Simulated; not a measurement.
# CH2ClNSi: vertical energies of changing the electron count from a Python script

What does it cost to change the electron count of CH2ClNSi? The task is vertical energies of changing the electron count, for CH2ClNSi.

All numbers are computed with an electronic-structure code, driven from Python. Level of theory: r2SCAN0/def2-SVPD.

## (1) The system

Bond lengths: N1–C2 1.219 Å, C2–Si3 1.888 Å, Si3–Cl4 1.952 Å, Si3–H5 1.511 Å, Si3–H6 1.507 Å. Angles: N1–C2–Si3 178.3°, C2–Si3–Cl4 111.9°, C2–Si3–H5 110.9°, C2–Si3–H6 111.7°, Cl4–Si3–H5 106.3°, Cl4–Si3–H6 108.3°, H5–Si3–H6 107.5°.

Input file ch2clnsi.xyz:

```xyz
6

N     0.76690   -2.29890    0.90910
C     0.41190   -1.20920    0.49380
Si   -0.08310    0.49150   -0.15960
Cl   -1.83010    0.45670   -1.02990
H     0.89990    0.97580   -1.20000
H    -0.12350    1.52010    0.94040
```

## (2) The script

ch2clnsi.py

```python
import dft as az


def total_energy(molecule, charge=0, unpaired=0):
    calc = molecule.calculation().basis(gaussian="def2-SVPD").functional("r2scan0")
    if charge:
        calc = calc.charge(charge)
    if unpaired:
        calc = calc.spin("collinear", total=unpaired)
    return calc.run(threads=1).report["free_energy_ev"]


def main() -> None:
    geometry = az.Crystal.molecule_from_extxyz("ch2clnsi.xyz")

    parent = total_energy(geometry, 0, 0)
    cation = total_energy(geometry, 1, 1)
    print(f"E(N)   = {parent:.5f} eV")
    print(f"E(N-1) = {cation:.5f} eV  (1 unpaired)")
    print(f"vertical ionisation energy {cation - parent:.3f} eV")
    anion = total_energy(geometry, -1, 1)
    print(f"E(N+1) = {anion:.5f} eV  (1 unpaired)")
    print(f"vertical electron affinity {parent - anion:.3f} eV" + ("" if anion < parent else " (unbound in this basis)"))
    print(f"fundamental gap IP - EA = {cation + anion - 2 * parent:.3f} eV")


if __name__ == "__main__":
    main()
```

## (3) What the engine is handed

The engine receives this input (first run):

```yaml
crystal:
  periodic: [false, false, false]
  atoms:
    - { symbol: "N", position_ang: [0.7669, -2.2989, 0.9091] }
    - { symbol: C, position_ang: [0.4119, -1.2092, 0.4938] }
    - { symbol: Si, position_ang: [-0.0831, 0.4915, -0.1596] }
    - { symbol: Cl, position_ang: [-1.8301, 0.4567, -1.0299] }
    - { symbol: H, position_ang: [0.8999, 0.9758, -1.2] }
    - { symbol: H, position_ang: [-0.1235, 1.5201, 0.9404] }
basis:
  gaussian:
    orbitals: def2-SVPD
hamiltonian:
  xc: r2scan0
```

## (4) The run

The run is started by

```sh
$ python ch2clnsi.py
```

What it wrote:

```text
E(N)   = -22948.39324 eV
E(N-1) = -22936.63909 eV  (1 unpaired)
vertical ionisation energy 11.754 eV
E(N+1) = -22948.19330 eV  (1 unpaired)
vertical electron affinity -0.200 eV (unbound in this basis)
fundamental gap IP - EA = 11.954 eV
```

Wall time 78 s (1 thread of Arm Neoverse V1, shared host); peak memory 0.5 GiB.

## (5) Inputs of later runs

The engine's inputs for the other runs:

Run 2, against run 1:

```diff
@@ -14,0 +15,4 @@
+magnetization:
+  spin_polarized: true
+  initial_magnetization: 1.0
+total_charge: 1.0
```

Run 3, against run 1:

```diff
@@ -14,0 +15,4 @@
+magnetization:
+  spin_polarized: true
+  initial_magnetization: 1.0
+total_charge: -1.0
```

Lines on the test bed's own set-up are left out of the output.

## (6) What each run gave

One row for each of the 3 runs:

```csv
run,system,unpaired or total moment,energy (eV),<S²>,SCF cycles,CPU time (s)
1,CH2ClNSi,not set,-22948.3932,0.00,16,5.5
2,"CH2ClNSi, charge +1",1,-22936.6391,0.78,49,38
3,"CH2ClNSi, charge -1",1,-22948.1933,0.76,41,35
```

Totals carry meaning only in balanced differences at one level of theory.

## (7) Summary of results

| quantity | value |
| --- | --- |
| vertical ionisation energy | 11.754 eV |
| vertical electron affinity | -0.200 eV |
| runs compared | 3 |

The ionisation energy is a difference of two total energies at the neutral geometry. The added electron isn't bound in this basis, so the negative affinity reflects the basis as much as the molecule. At this unrelaxed geometry removing an electron costs 11.75 eV and an added one is unbound in this basis (by 0.20 eV). What to keep in mind:
- The geometry is a force-field or estimated start, not a minimum of this method, and the basis set is short of its limit. All parts are taken at fixed geometry, without zero-point energy. At an unrelaxed start these energies can be a whole eV from those at the minimum, and a small affinity can change sign.
- A negative electron affinity means that the anion is unbound here; its size hangs on the basis and tends to about zero as the basis grows, and so does its part in any gap built on it.
